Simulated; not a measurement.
# GdOsS3: from a guess to a relaxed structure, part 3 of 3

Aim: relax a trial structure of GdOsS3 and see where it ends.

DFT PBE, scalar-relativistic, plane waves, PAW. The steps go on from the part before.

## Step 4: Final relaxation

The end of the coarse run is made exact in the group found at a tolerance of 0.06 Å and reduced to its primitive cell.

input.yaml

```yaml
crystal:
  lattice:
    - [3.9355364756, 0.0, 0.0]
    - [-1.9677682378, 3.4082745654, 0.0]
    - [0.0, 0.0, 9.6592641521]
  atoms:
    - { symbol: Gd, position: [0.0, 0.0, 0.5], spin: 7.6 }
    - { symbol: Os, position: [0.0, 0.0, 0.0], spin: -0.38 }
    - { symbol: S, position: [0.0, 0.0, 0.2414120214] }
    - { symbol: S, position: [0.0, 0.0, 0.7585879786] }
    - { symbol: S, position: [0.6666666667, 0.3333333333, 0.0] }
basis:
  ecutwfc: 420
kpoints:
  mp_grid: { grid: [12, 12, 4] }
hamiltonian:
  xc: pbe
scf:
  occupations: { method: gaussian, width: 0.1 }
output:
  forces: true
  stress: true
  eigenvalues: true
  populations: true
magnetization:
  spin_polarized: true
relax:
  adjacent_minimum: "off"
  f_tol: 0.01
  max_steps: 80
  cell: { stress_tol: 0.05 }
```

The run is started by

```
> dft run input.yaml --threads 1 --pin off --max-ram 2560MiB --backend cpu --events-out ev --progress --plain --runs-dir out
```

The log of the run:

```text
Warning: RAYON_NUM_THREADS=1 ignored (pool sized by the plan → 1); use --threads N
Gd: projections on atomic orbitals take those of the free atom [Kr 4d10] 4f7 5s2 5p6 5d1 6s2, of charge +0.00 (hamiltonian.pseudopotentials.projection_atoms); the dataset's partial waves leave at most 2.5e-4 of an orbital's norm unspanned inside its sphere
Engine: dft, aarch64-unknown-linux-gnu
Pseudopotentials: kind: paw
Pseudopotential: Gd, paw, valence charge 18, recommended cutoff 420 eV (normal), Gd.paw
Pseudopotential: Os, paw, valence charge 16, recommended cutoff 420 eV (normal), Os.paw
Pseudopotential: S, paw, valence charge 6, recommended cutoff 420 eV (normal), S.paw
Functional definition: PBE
  parameter kappa = 0.804
  parameter beta = 0.06672455060314922
  exchange = pbe_x(kappa = kappa, mu = beta*pi^2/3)
  correlation = pbe_c(beta = beta)
Crystal: 5 atoms, lattice volume = 129.563 Å³
Basis set: ecut = 420 eV, 2553 PW (Γ), exchange–correlation on 54×54×144 points (8 copies of the dense FFT grid, shifted against one another)
Bands: 36, of which v1, the nominal top of the filled ones, is band 26 counted from 1 (25 counted from 0)
Symmetry: 12 space group operations
Space group: P-6m2 (ITA 187), of the structure as read, at distance tolerance 5.1e-5 Å
Magnetic group: BNS 187.209 (UNI 1439), of the structure as read, at distance tolerance 5.1e-5 Å
k-points: 57 of 576 (time reversal used)
Non-local potential: Gd, projectors of the file, l = 0: 3, l = 1: 2, l = 2: 2, l = 3: 3
Non-local potential: Os, projectors of the file, l = 0: 3, l = 1: 2, l = 2: 2, l = 3: 1
Non-local potential: S, projectors of the file, l = 0: 2, l = 1: 2, l = 2: 2
PAW form: soft (Blöchl's): semilocal exchange-correlation on the pseudo side does not see the compensation charge
PAW one-centre angular grid: Gd, 590 points (default); XC on 64 Gauss nodes
PAW one-centre angular grid: Os, 590 points (default); XC on 64 Gauss nodes
PAW one-centre angular grid: S, 110 points (default); XC on 64 Gauss nodes
Initial density: superposition of atomic densities (chi_scale 0.1, normalization cell, long waves 37 % of neutral atoms (reshape's long-wave potential 1.37 eV rms, cloud 3.01 Å wide))
Starting moments: Σ|m| = 7.98 μB on 2 of 5 sites
Initial wavefunctions: pseudopotential atomic-orbital guess
Functional: x = pbe(κ = 0.804, μ = 0.2195149727645171), c = pbe(β = 0.06672455060314922)
SCF iter   1: F=—  HF=-23438.866224 eV  |F-HF|=—  |Δ(HF+E_count)|=         —  Δρ=7.24e-2 (↑7.19e-2 ↓7.24e-2)  dr2=2.80e2  dr2_m=2.29e-2  M=6.761 μB ∫|m|=7.641 μB  β_m=0.30  ethr=3.10e-3  ⟨swp⟩=6.0  Hψ=16054  notcnv=0
Mixer restart at iter 1: flushing history
preconditioner: auto → Kerker (q_TF=auto, 2.343 Å⁻¹)  [metal: Δε(μ)=0.005 eV  Ē_g=5.923 eV  σ=0.100 eV  W_gap=0.03  n_scr=36 (ndim 8)  ℏωp=19.6 eV  f_vac=0.000  D(μ)=7.52/eV (n_scr^D=68)]
spin=Collinear: Kerker preconditioning applied to the charge; magnetization (m = ρ↑ − ρ↓) channel mixes plain (no charge-response kernel on spin).
SCF iter   2: F=—  HF=-23430.091530 eV  |F-HF|=—  |Δ(HF+E_count)|=    8.77e0  Δρ=4.05e-2 (↑3.87e-2 ↓4.05e-2)  dr2=1.04e2  dr2_m=1.06e-2  M=6.794 μB ∫|m|=7.675 μB  β_m=0.46  ethr=3.10e-3  ⟨swp⟩=4.0  Hψ=9825  notcnv=0  defer=211
SCF iter   3: F=—  HF=-23422.278511 eV  |F-HF|=—  |Δ(HF+E_count)|=    7.81e0  Δρ=1.57e-2 (↑1.57e-2 ↓1.36e-2)  dr2=6.87e0  dr2_m=2.76e-2  M=6.663 μB ∫|m|=7.620 μB  β_m=0.45  ethr=3.10e-3  ⟨swp⟩=4.5  Hψ=10525  notcnv=0  defer=235
SCF iter   4: F=—  HF=-23422.167390 eV  |F-HF|=—  |Δ(HF+E_count)|=   1.11e-1  Δρ=1.34e-2 (↑1.11e-2 ↓1.34e-2)  dr2=1.14e0  dr2_m=2.08e-2  M=6.627 μB ∫|m|=7.772 μB  β_m=0.72  ethr=3.10e-3  ⟨swp⟩=4.1  Hψ=8509  notcnv=0  defer=161
SCF iter   5: F=—  HF=-23423.056596 eV  |F-HF|=—  |Δ(HF+E_count)|=   8.89e-1  Δρ=7.69e-3 (↑5.82e-3 ↓7.69e-3)  dr2=3.78e-1  dr2_m=1.85e-2  M=6.671 μB ∫|m|=7.991 μB  β_m=0.70  ethr=2.20e-3  ⟨swp⟩=3.5  Hψ=9372  notcnv=0  defer=157
SCF iter   6: F=—  HF=-23423.023544 eV  |F-HF|=—  |Δ(HF+E_count)|=   3.31e-2  Δρ=4.88e-3 (↑2.51e-3 ↓4.88e-3)  dr2=7.61e-2  dr2_m=6.34e-3  M=6.703 μB ∫|m|=8.137 μB  β_m=0.85  ethr=7.28e-4  ⟨swp⟩=2.8  Hψ=7320  notcnv=0  defer=182
SCF iter   7: F=—  HF=-23423.053280 eV  |F-HF|=—  |Δ(HF+E_count)|=         —  Δρ=1.05e-3 (↑1.05e-3 ↓1.05e-3)  dr2=2.97e-2  dr2_m=3.13e-4  M=6.775 μB ∫|m|=8.237 μB  β_m=0.85  ethr=1.46e-4  ⟨swp⟩=2.3  Hψ=7721  notcnv=0  defer=181
SCF iter   8: F=—  HF=-23423.053005 eV  |F-HF|=—  |Δ(HF+E_count)|=   2.75e-4  Δρ=5.63e-4 (↑5.40e-4 ↓5.63e-4)  dr2=9.49e-3  dr2_m=2.33e-5  M=6.785 μB ∫|m|=8.252 μB  β_m=0.92  ethr=5.71e-5  ⟨swp⟩=1.1  Hψ=4514  notcnv=0  defer=177
SCF iter   9: F=—  HF=-23423.053661 eV  |F-HF|=—  |Δ(HF+E_count)|=   6.56e-4  Δρ=2.30e-4 (↑2.26e-4 ↓2.30e-4)  dr2=3.57e-4  dr2_m=1.24e-5  M=6.781 μB ∫|m|=8.245 μB  β_m=0.96  ethr=1.82e-5  ⟨swp⟩=2.3  Hψ=5781  notcnv=0  defer=177
SCF iter  10: F=—  HF=-23423.053851 eV  |F-HF|=—  |Δ(HF+E_count)|=   1.91e-4  Δρ=1.07e-4 (↑8.07e-5 ↓1.07e-4)  dr2=1.38e-4  dr2_m=1.74e-6  M=6.780 μB ∫|m|=8.243 μB  β_m=0.98  ethr=6.86e-7  ⟨swp⟩=2.0  Hψ=6177  notcnv=0  defer=177
SCF iter  11: F=—  HF=-23423.053898 eV  |F-HF|=—  |Δ(HF+E_count)|=   4.71e-5  Δρ=3.36e-5 (↑3.36e-5 ↓2.39e-5)  dr2=9.43e-6  dr2_m=1.16e-7  M=6.779 μB ∫|m|=8.241 μB  β_m=0.99  ethr=2.66e-7  ⟨swp⟩=2.1  Hψ=5076  notcnv=0  defer=177
SCF iter  12: F=—  HF=-23423.053930 eV  |F-HF|=—  |Δ(HF+E_count)|=   3.16e-5  Δρ=1.64e-5 (↑1.64e-5 ↓1.00e-5)  dr2=2.45e-6  dr2_m=8.10e-8  M=6.778 μB ∫|m|=8.240 μB  β_m=1.00  ethr=1.81e-8  ⟨swp⟩=2.1  Hψ=5985  notcnv=0  defer=177
SCF iter  13: F=—  HF=-23423.053930 eV  |F-HF|=—  |Δ(HF+E_count)|=   3.58e-7  Δρ=4.07e-6 (↑4.07e-6 ↓3.34e-6)  dr2=8.42e-8  dr2_m=7.08e-9  M=6.777 μB ∫|m|=8.240 μB  β_m=1.00  ethr=4.70e-9  ⟨swp⟩=2.0  Hψ=5723  notcnv=0  defer=177
SCF iter  14: F=—  HF=-23423.053930 eV  |F-HF|=—  |Δ(HF+E_count)|=   5.30e-8  Δρ=5.46e-6 (↑5.46e-6 ↓4.34e-6)  dr2=1.81e-7  dr2_m=1.02e-9  M=6.777 μB ∫|m|=8.239 μB  β_m=1.00  ethr=1.62e-10  ⟨swp⟩=2.0  Hψ=6658  notcnv=0  defer=177
SCF iter  15: F=-23423.053930 eV  HF=-23423.053930 eV  |F-HF|=5.71e-8  |Δ(HF+E_count)|=   4.16e-8  Δρ=3.19e-6 (↑1.29e-6 ↓3.19e-6)  dr2=5.90e-8  dr2_m=2.40e-9  M=6.778 μB ∫|m|=8.240 μB  ethr=1.62e-10  ⟨swp⟩=9.7  Hψ=19826  notcnv=0
SCF 1 converged in 15 iterations: F = -23423.053930 eV  dr2 = 5.90e-8
relax step   1: F+E_penalty+E_count = -23423.05393030 eV  Δ(F+E_penalty+E_count) = +0.000e0 eV  max|allowed force component| = 1.016e-1 eV/Å  Δτ_max = 0.0000 Å  P = -0.010 GPa  Ω = 129.563 Å³  (15 SCF iters, dr2 threshold 1.00e-7 eV, accepted)
[... 17 lines left out ...]
relax step   2: F+E_penalty+E_count = -23423.05455533 eV  Δ(F+E_penalty+E_count) = -6.250e-4 eV  max|allowed force component| = 2.548e-3 eV/Å  Δτ_max = 0.0059 Å  P = +0.020 GPa  Ω = 129.429 Å³  energy of the carried Pulay correction = +1.700e-5 eV  (9 SCF iters, dr2 threshold 5.00e-7 eV, accepted)
[... 13 lines left out ...]
relax step   3: F+E_penalty+E_count = -23423.05460124 eV  Δ(F+E_penalty+E_count) = -4.591e-5 eV  max|allowed force component| = 1.031e-3 eV/Å  Δτ_max = 0.0002 Å  P = -0.014 GPa  Ω = 129.413 Å³  energy of the carried Pulay correction = +1.907e-5 eV  (8 SCF iters, dr2 threshold 5.76e-8 eV, accepted)
[... 13 lines left out ...]
relax step   4: F+E_penalty+E_count = -23423.05458371 eV  Δ(F+E_penalty+E_count) = +1.752e-5 eV  max|allowed force component| = 1.079e-3 eV/Å  Δτ_max = 0.0000 Å  P = -0.014 GPa  Ω = 129.413 Å³  stress off target by 2.13e-2 GPa  SCF on the basis re-selected at this cell (its energy is not comparable with the rows above)  (8 SCF iters)
basis re-selected at this cell: Δ(F+E_penalty+E_count) = +1.752e-5 eV, ΔP = -0.000 GPa vs the last step (what re-selecting the basis moved, of the pressure what is left beyond the Pulay correction that the steps carried, after the strain that the cell walked since its last selection, with what the two solves' SCF thresholds leave and, on support functions, any second-order correction that the steps lacked; it is no measure of the basis error at this ecutwfc). This SCF's stress stands 2.13e-2 GPa from its target on what of the cell is left free (relax.cell.stress_tol is 5.00e-2 GPa) and its largest allowed force component is 1.08e-3 eV/Å (relax.f_tol is 1.00e-2 eV/Å): within both
SCF converged after 8 iterations
Magnetization: 6.7808 μB (29.3904 up, 22.6096 down)
Absolute magnetization: 8.2359 μB (∫|ρ↑−ρ↓|, with the PAW one-centre terms)
Spin contamination: 0.6533 ħ² per cell (⟨S²⟩ above its minimum at these occupations)
Per-site moments (μB) at R_I (Å): [(6.890375096631366, 1.0279911808814037), (-0.23315047599886637, 0.9366491722753514), (-0.122163292265921, 0.9645730514657819), (-0.12216329226591892, 0.9645730514657812), (-0.03100612066440535, 0.9366491722753514)]
Free energy (F): -23423.054584 eV
Harris-Foulkes:  -23423.054584 eV  (|F-HF|=0.00e0)
Internal energy: -23423.027866 eV  (E = F + TS)
E sigma→0 (E₀):  -23423.041225 eV
Entropy (-TS):   -0.026718 eV (-5.344 meV/atom)
Fermi energy:    7.754173 eV
--- Per-component energies (eV) ---
  E_band       = -440.599375
  E_kinetic    = 1283.882523
  E_local      = -5183.879778  (includes V_loc(G=0)·N_el)
  E_nonlocal   = 375.611467
  E_hartree    = 2104.452427
  E_xc         = -787.559791
  E_vxc        = -794.260663  (∫ρ·V_xc dr)
  E_paw        = -17264.045692  (= ΣΔE_a)
  E_vpaw       = -330.857620  (= ΣTr[D̂ρ^β])
  E_aug_tail   = -0.000072  (compensation charges beyond the density's cutoff)
  E_ewald      = -3951.488949
  E_smearing   = -0.026718  (= −TS)
  E_closure    = 0.000000  (closes the sum)
  Σ components = -23423.054584   (vs F -23423.054584, Δ=0.00e0)
--- Forces (eV/Å), atoms counted from 1 ---
  atom   1  Gd     0.00000000    -0.00000000     0.00000000
  atom   2  Os     0.00000000     0.00000000    -0.00000000
  atom   3  S      0.00000000     0.00000000    -0.00107922
  atom   4  S     -0.00000000     0.00000000     0.00107922
  atom   5  S     -0.00000000     0.00000000    -0.00000000
  max |Σ_I F_I| component: 5.85e-16 eV/Å
--- Stress (GPa, compression-positive) ---
       -0.010628       0.000000      -0.000000
        0.000000      -0.010628       0.000000
       -0.000000       0.000000      -0.021251
  P = ⅓ Tr σ = -0.0142 GPa (-0.142 kbar)
--- Band table (eV; the first three rows and the last of 114) ---
  k-point 0 ↑: bands = ["-78.7203", "-38.2617", "-38.1349", "-38.1349", "-37.3205", "-14.8235", "-14.7593", "-14.7593", "-7.1410", "-4.6150", "-4.0615", "1.3575", "1.3575", "2.1510", "3.1171", "3.1989", "3.2171", "3.3289", "3.3289", "3.4506", "3.4506", "4.0505", "4.9403", "4.9403", "5.3761", "6.7668", "7.1219", "7.1219", "7.8576", "7.8576", "8.6619", "9.3459", "9.3459", "11.2644", "11.4306", "11.4306"]
[... 3 lines left out ...]
--- Relaxed structure (3 steps of the walk, 3 accepted, 1 SCFs on fresh bases) ---
  F+E_penalty+E_count = -23423.05458371 eV   max|allowed force component| = 1.079e-3 eV/Å   (the final SCF, on the basis selected at the relaxed cell)
  cell:  # Å, volume = 129.4125 Å³
    - [3.932906558177559, -4.9930086682187865e-34, 0.0]
    - [-1.9664532790887794, 3.4059969900921874, -3.1348894148518865e-20]
    - [0.0, -8.88447346734454e-20, 9.660917490168172]
  atoms:
    - { symbol: Gd, position: [-1.6283271027921794e-17, 1.0532429383367696e-33, 0.5] }
    - { symbol: Os, position: [-1.6283271027921794e-17, -7.590690503054485e-34, 3.591833598628042e-20] }
    - { symbol: S, position: [-1.626672258530216e-17, 3.3096885239263623e-20, 0.24204315118352332] }
    - { symbol: S, position: [-1.6299819470541425e-17, -3.3096885239263593e-20, 0.7579568488164768] }
    - { symbol: S, position: [0.6666666666666666, 0.33333333333333326, 3.591833598628047e-20] }
--- Löwdin populations: 5 sites ---
  site symbol       q [e]    m [muB]
     0     Gd     17.7365     7.5090
     1     Os     15.4254    -0.3013
     2      S      6.2706    -0.1902
     3      S      6.2706    -0.1902
     4      S      5.9522    -0.0556
  spilling = 0.006626 (of n_electrons = 52.000000)
```

It took 4.1 min on 1 thread of Arm Neoverse V2, shared host; peak memory 0.67 GiB.

Relaxation path:

```
step  E - E(step 1) (eV/cell)  largest force component (eV/Å)  pressure (GPa)  volume (Å³)
   1                   0.0000                          0.1016           -0.01       129.56
   2                  -0.0006                          0.0025            0.02       129.43
   3                  -0.0007                          0.0010           -0.01       129.41
   4                  -0.0007                          0.0011           -0.01       129.41
```

Step 1 is the start. Step 4 repeats the geometry before it on a plane-wave basis chosen anew for that cell, so its energy need not be comparable with the rows above.

|  | before | after | change |
| --- | --- | --- | --- |
| a (Å) | 3.936 | 3.933 | -0.1 % |
| b (Å) | 3.936 | 3.933 | -0.1 % |
| c (Å) | 9.659 | 9.661 | 0.0 % |
| volume (Å³/atom) | 25.91 | 25.88 | -0.1 % |
| shortest distance (Å) | 2.272 | 2.271 | -0.1 % |
| space group (0.01 Å) | P-6m2 | P-6m2 | same |

Forces and stress were held to the start's 12 operations: a distortion of lower symmetry was not tested.

Site by site:

```
atom  moment in the atom's sphere (μB)  Löwdin electrons
 Gd1                              6.89             17.74
 Os2                             -0.23             15.43
  S3                             -0.12              6.27
  S4                             -0.12              6.27
  S5                             -0.03              5.95
```

The Löwdin counts miss 0.34 of the 52 electrons, which the atomic orbitals do not span, so they are no charges.

## Step 5: Outcome

What follows sums up all 3 parts. Changes of volume or cell count from the first structure of part 1.

| quantity | value |
| --- | --- |
| symmetry at the end (tolerance 0.05 Å) | space group P-6m2 (No. 187) |
| conventional cell | a = 3.933 Å, b = 3.933 Å, c = 9.661 Å, α = 90.00°, β = 90.00°, γ = 120.00° |
| volume | 25.88 Å³/atom |
| energy over the elements | -0.02 eV/atom |
| gap on the mesh | none (metal) |
| total moment | 6.78 μB/cell |

The space group P-6m2 (No. 187) is kept, and the volume per atom shrinks by 3.6 % from the first guess. The formation energy of this structure is too near zero to say whether it is bound against the elements. No finished test with a distortion of lower symmetry is shown, so the end may be a saddle point. The runs treat Gd, Os without spin-orbit coupling. The open f shell has no Hubbard U here, which places its levels poorly. Other magnetic orders were not searched.
